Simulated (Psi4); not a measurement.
# HSE06/def2-TZVPP run of KF (SMILES [F][K]), part 2 of 2

Psi4 1.11. The steps go on from the part before.

### 3 The doublet cation at the same level

calc.py

```python
import psi4

psi4.set_memory(1600000000)
psi4.set_num_threads(1)
psi4.core.set_output_file('psi4.out', False)

geom = psi4.geometry("""
1 2
F      1.78786989    -0.68483675     0.88892717
K     -1.73212297     0.57107523    -0.88117929
units au
symmetry c1
""")

options = {'basis': 'def2-TZVPP', 'reference': 'uks', 'puream': True, 'e_convergence': 1e-09, 'd_convergence': 1e-08, 'scf_type': 'pk', 'dft_radial_points': 99, 'dft_spherical_points': 590, 'maxiter': 100}
psi4.set_options(options)

E, wfn = psi4.energy("HSE06", return_wfn=True)
psi4.oeprop(wfn, "DIPOLE", "WIBERG_LOWDIN_INDICES", "LOWDIN_CHARGES", title="HSE06")
print(f'HSE06 energy: {E:.10f} Eh')
```

The run is started by

```console
python calc.py
```

psi4.out:

```text
=> Loading Basis Set <=

    Name: DEF2-TZVPP
    Role: ORBITAL
    Keyword: BASIS

         ---------------------------------------------------------
                                   SCF
                              UKS Reference
                        1 Threads,   1525 MiB Core
         ---------------------------------------------------------

  ==> Geometry <==

    Molecular point group: c1
    Full point group: C_inf_v

    Geometry (in Bohr), charge = 1, multiplicity = 2:

       Center              X                  Y                   Z               Mass
    ------------   -----------------  -----------------  -----------------  -----------------
         F            0.000000000000    -0.000000000000     2.779880261797    18.998403162730
         K           -0.000000000000     0.000000000000    -1.355448203475    38.963706486400

  Running in c1 symmetry.

  Rotational constants: A = ************  B =      0.27564  C =      0.27564 [cm^-1]
  Rotational constants: A = ************  B =   8263.45628  C =   8263.45628 [MHz]
  Nuclear repulsion =   41.351007891155682

  Charge       = 1
  Multiplicity = 2
  Electrons    = 27
  Nalpha       = 14
  Nbeta        = 13

  ==> Algorithm <==

  SCF Algorithm Type is PK.
  DIIS enabled.
  MOM disabled.
  Fractional occupation disabled.
  Guess Type is SAD.
  Energy threshold   = 1.00e-09
  Density threshold  = 1.00e-08
  Integral threshold = 1.00e-12

  ==> Primary Basis <==

  Basis Set: DEF2-TZVPP
    Blend: DEF2-TZVPP
    Number of shells: 24
    Number of basis functions: 64
    Number of Cartesian functions: 72
    Spherical Harmonics?: true
    Max angular momentum: 3

  ==> DFT Potential <==

   => LibXC <=

    Version 7.1.2

   => Composite Functional: HSE06 <=

    HSE06 Hyb-GGA Exchange-Correlation Functional

    Deriv               =              1
    GGA                 =           TRUE
    Meta                =          FALSE

    Exchange Hybrid     =           TRUE
    MP2 Hybrid          =          FALSE

   => Exchange Functionals <=

    1.0000   short-range part of the PBE (default w=0 gives PBEh) [omega = 0.1100]
    -0.2500   short-range part of the PBE (default w=0 gives PBEh) [omega = 0.1100]

   => Exact (HF) Exchange <=

    -0.2500            HF,LR [omega = 0.1100]
    0.2500               HF

   => Correlation Functionals <=

    1.0000   Perdew, Burke & Ernzerhof

   => LibXC Density Thresholds  <==

    XC_HYB_GGA_XC_HSE06:  1.00E-15

   => Molecular Quadrature <=

    Radial Scheme          =       TREUTLER
    Pruning Scheme         =           NONE
    Nuclear Scheme         =       TREUTLER

    Blocking Scheme        =         OCTREE
    BS radius alpha        =              1
    Pruning alpha          =              1
    Radial Points          =             99
    Spherical Points       =            590
    Total Points           =         111395
    Total Blocks           =            948
    Max Points             =            256
    Max Functions          =             63
    Weights Tolerance      =       1.00E-15

  ==> Integral Setup <==

  Using in-core PK algorithm.
   Calculation information:
      Number of atoms:                   2
      Number of AO shells:              24
      Number of primitives:             51
      Number of atomic orbitals:        72
      Number of basis functions:        64

      Integral cutoff                 1.00e-12
      Number of threads:                 1

  Performing in-core PK
  Using 6492720 doubles for integral storage.
  We computed 41990 shell quartets total.
  Whereas there are 45150 unique shell quartets.

  Computing range-separated integrals for PK
  We computed 41990 wK shell quartets total.
  Whereas there are 45150 wK unique shell quartets.

  ==> DiskJK: Disk-Based J/K Matrices <==

    J tasked:                  Yes
    K tasked:                  Yes
    wK tasked:                 Yes
    Omega:               1.100E-01
    Memory [MiB]:              982
    Schwarz Cutoff:          1E-12

  Cached 100.0% of DFT collocation blocks in 0.159 [GiB].

  Minimum eigenvalue in the overlap matrix is 1.7308983155E-02.
  Reciprocal condition number of the overlap matrix is 4.9546324691E-03.
    Using symmetric orthogonalization.

  ==> Pre-Iterations <==

  SCF Guess: Superposition of Atomic Densities via on-the-fly atomic UHF (no occupation information).

   -------------------------
    Irrep   Nso     Nmo
   -------------------------
     A         64      64
   -------------------------
    Total      64      64
   -------------------------

  ==> Iterations <==

                        Total Energy        Delta E     RMS |[F,P]|

   @UKS iter SAD:  -699.10362463677984   -6.99104e+02   0.00000e+00
   @UKS iter   1:  -699.25922670451428   -1.55602e-01   2.44802e-03 ADIIS/DIIS
   @UKS iter   2:  -699.26705746906543   -7.83076e-03   9.89746e-04 ADIIS/DIIS
   @UKS iter   3:  -699.26797863241336   -9.21163e-04   5.56541e-04 ADIIS/DIIS
   @UKS iter   4:  -699.26831369258650   -3.35060e-04   8.37516e-05 DIIS
   @UKS iter   5:  -699.26832411139685   -1.04188e-05   1.42017e-05 DIIS
   @UKS iter   6:  -699.26832446070500   -3.49308e-07   2.06079e-06 DIIS
   @UKS iter   7:  -699.26832449263691   -3.19319e-08   4.58743e-07 DIIS
   @UKS iter   8:  -699.26832449298843   -3.51520e-10   1.08502e-07 DIIS
   @UKS iter   9:  -699.26832449300809   -1.96678e-11   1.09971e-08 DIIS
   @UKS iter  10:  -699.26832449300832   -2.27374e-13   1.88555e-09 DIIS
  Energy and wave function converged.

  ==> Post-Iterations <==

   Electrons on quadrature grid:
      Nalpha   =   14.0000001351 ; deviation = 1.351e-07
      Nbeta    =   13.0000005291 ; deviation = 5.291e-07
      Ntotal   =   27.0000006642 ; deviation = 6.642e-07

   @Spin Contamination Metric:   1.764351866E-03
   @S^2 Expected:                7.500000000E-01
   @S^2 Observed:                7.517643519E-01
   @S   Expected:                5.000000000E-01
   @S   Observed:                5.000000000E-01

    Orbital Energies [Eh]
    ---------------------

    Alpha Occupied:

       1A   -130.212487     2A    -25.087877     3A    -13.503742
       4A    -10.813847     5A    -10.813020     6A    -10.813020
       7A     -1.626404     8A     -1.485230     9A     -0.990767
      10A     -0.976409    11A     -0.976409    12A     -0.793871
      13A     -0.707756    14A     -0.707756

    Alpha Virtual:

      15A     -0.205762    16A     -0.128372    17A     -0.128372
      18A     -0.127009    19A     -0.092118    20A     -0.092118
      21A     -0.086842    22A     -0.086842    23A     -0.076718
      24A     -0.052027    25A      0.062693    26A      0.062693
      27A      0.074991    28A      0.074991    29A      0.081984
      30A      0.323157    31A      0.380900    32A      0.380900
      33A      0.430173    34A      0.436170    35A      0.436170
      36A      0.609949    37A      0.836183    38A      0.898424
      39A      0.898424    40A      0.906450    41A      0.906450
      42A      0.960859    43A      1.692155    44A      1.692176
      45A      1.698192    46A      1.698192    47A      1.886862
      48A      2.865177    49A      2.940302    50A      2.940302
      51A      3.461814    52A      6.510567    53A      6.516585
      54A      6.516585    55A      6.547092    56A      6.547102
      57A      6.604228    58A      6.604228    59A      7.912178
      60A      7.912178    61A      7.960235    62A      7.960281
      63A      7.993437    64A     56.259610

    Beta Occupied:

       1A   -130.212055     2A    -25.054620     3A    -13.503301
       4A    -10.812748     5A    -10.812748     6A    -10.812650
       7A     -1.623369     8A     -1.386875     9A     -0.977620
      10A     -0.975502    11A     -0.975502    12A     -0.676880
      13A     -0.676880

    Beta Virtual:

      14A     -0.492516    15A     -0.204516    16A     -0.128301
      17A     -0.128301    18A     -0.125276    19A     -0.092219
      20A     -0.092219    21A     -0.085476    22A     -0.085476
      23A     -0.074864    24A     -0.048569    25A      0.063352
      26A      0.063352    27A      0.074878    28A      0.074878
      29A      0.090195    30A      0.373950    31A      0.385064
      32A      0.385064    33A      0.441097    34A      0.441097
      35A      0.452580    36A      0.615338    37A      0.851773
      38A      0.901875    39A      0.901875    40A      0.906970
      41A      0.906970    42A      0.967710    43A      1.699020
      44A      1.699038    45A      1.762161    46A      1.762161
      47A      1.973641    48A      2.960783    49A      2.960783
      50A      3.000871    51A      3.514933    52A      6.601304
      53A      6.601315    54A      6.607965    55A      6.607965
      56A      6.609717    57A      6.609717    58A      6.624322
      59A      7.975383    60A      7.975437    61A      8.025641
      62A      8.025641    63A      8.166802    64A     56.292869

    Final Occupation by Irrep:
              A
    DOCC [    13 ]
    SOCC [     1 ]
    NA   [    14 ]
    NB   [    13 ]

  @UKS Final Energy:  -699.26832449300832

   => Energetics <=

    Nuclear Repulsion Energy =             41.3510078911556818
    One-Electron Energy =               -1039.5251687638233307
    Two-Electron Energy =                 332.1567988456596936
    DFT Exchange-Correlation Energy =     -33.2509624660003169
    Empirical Dispersion Energy =           0.0000000000000000
    VV10 Nonlocal Energy =                  0.0000000000000000
    Total Energy =                       -699.2683244930083220

  UHF NO Occupations:
  HONO-2 :   12  A 1.9998633
  HONO-1 :   13  A 1.9994320
  HONO-0 :   14  A 1.0000000
  LUNO+0 :   15  A 0.0005680
  LUNO+1 :   16  A 0.0001367
  LUNO+2 :   17  A 0.0001367
  LUNO+3 :   18  A 0.0000395

Computation Completed

Properties will be evaluated at   0.000000,   0.000000,   0.000000 [a0]

Properties computed using the SCF density matrix

 Multipole Moments:

 ------------------------------------------------------------------------------------
     Multipole            Electronic (a.u.)      Nuclear  (a.u.)        Total (a.u.)
 ------------------------------------------------------------------------------------

 L = 1.  Multiply by 2.5417464519 to convert [e a0] to [Debye]
 Dipole X            :          0.0000022           -0.0000000            0.0000022
 Dipole Y            :         -0.0000021            0.0000000           -0.0000021
 Dipole Z            :         -0.5113940           -0.7345935           -1.2459875
 Magnitude           :                                                    1.2459875

 ------------------------------------------------------------------------------------

	total time  =         15 seconds =       0.25 minutes

Properties will be evaluated at   0.000000,   0.000000,   0.000000 [a0]

Properties computed using the HSE06 density matrix

 Multipole Moments:

 ------------------------------------------------------------------------------------
     Multipole            Electronic (a.u.)      Nuclear  (a.u.)        Total (a.u.)
 ------------------------------------------------------------------------------------

 L = 1.  Multiply by 2.5417464519 to convert [e a0] to [Debye]
 Dipole X            :          0.0000022           -0.0000000            0.0000022
 Dipole Y            :         -0.0000021            0.0000000           -0.0000021
 Dipole Z            :         -0.5113940           -0.7345935           -1.2459875
 Magnitude           :                                                    1.2459875

 ------------------------------------------------------------------------------------
  Lowdin Charges: (a.u.)
   Center  Symbol    Alpha    Beta     Spin     Total
       1     F     4.91883  3.95341  0.96542  0.12776
       2     K     9.08117  9.04659  0.03458  0.87224

  Total alpha = 14.00000, Total beta = 13.00000, Total charge =  1.00000

  Wiberg Bond Indices using Orthogonal Lowdin Orbitals:

  Total Bond Index:
  Irrep: 1 Size: 2 x 2

                 1                   2

    1     0.00000000000000     0.48184850827345
    2     0.48184850827345     0.00000000000000

  Alpha Contribution:
  Irrep: 1 Size: 2 x 2

                 1                   2

    1     0.00000000000000     0.23562657890186
    2     0.23562657890186     0.00000000000000

  Beta Contribution:
  Irrep: 1 Size: 2 x 2

                 1                   2

    1     0.00000000000000     0.24622192937160
    2     0.24622192937160     0.00000000000000

  Atomic Valences:

 #  #
 Irrep: 1
      1:    0.481848508273453
      2:    0.481848508273453
```

On the terminal:

```text
HSE06 energy: -699.2683244930 Eh
```

It took 17 s on 1 thread of Intel Xeon Platinum 8259CL at 2.50GHz (Skylake/Cascade Lake), shared host; peak memory 0.45 GiB.

### 4 Results

What follows sums up all 2 parts.

Level: HSE06/def2-TZVPP.

| quantity | value |
| --- | --- |
| singlet KF: total energy | -699.61982 Eh |
| singlet KF: dipole moment | 8.54 D |
| singlet KF: HOMO energy | -5.89 eV |
| singlet KF: LUMO energy | -1.32 eV |
| singlet KF: HOMO–LUMO gap | 4.57 eV |
| doublet cation: total energy | -699.26832 Eh |
| doublet cation: HOMO energy (highest over α and β) | -18.42 eV |
| doublet cation: LUMO energy (lowest over α and β) | -13.40 eV |
| doublet cation: ⟨S²⟩ | 0.752 |
| vertical ionisation energy (to the doublet cation) | 9.565 eV |

**Reading.** Removing an electron at fixed nuclei costs 9.56 eV (221 kcal/mol). −ε(HOMO) before ionisation, 5.89 eV, is 3.68 eV below this ionisation energy.
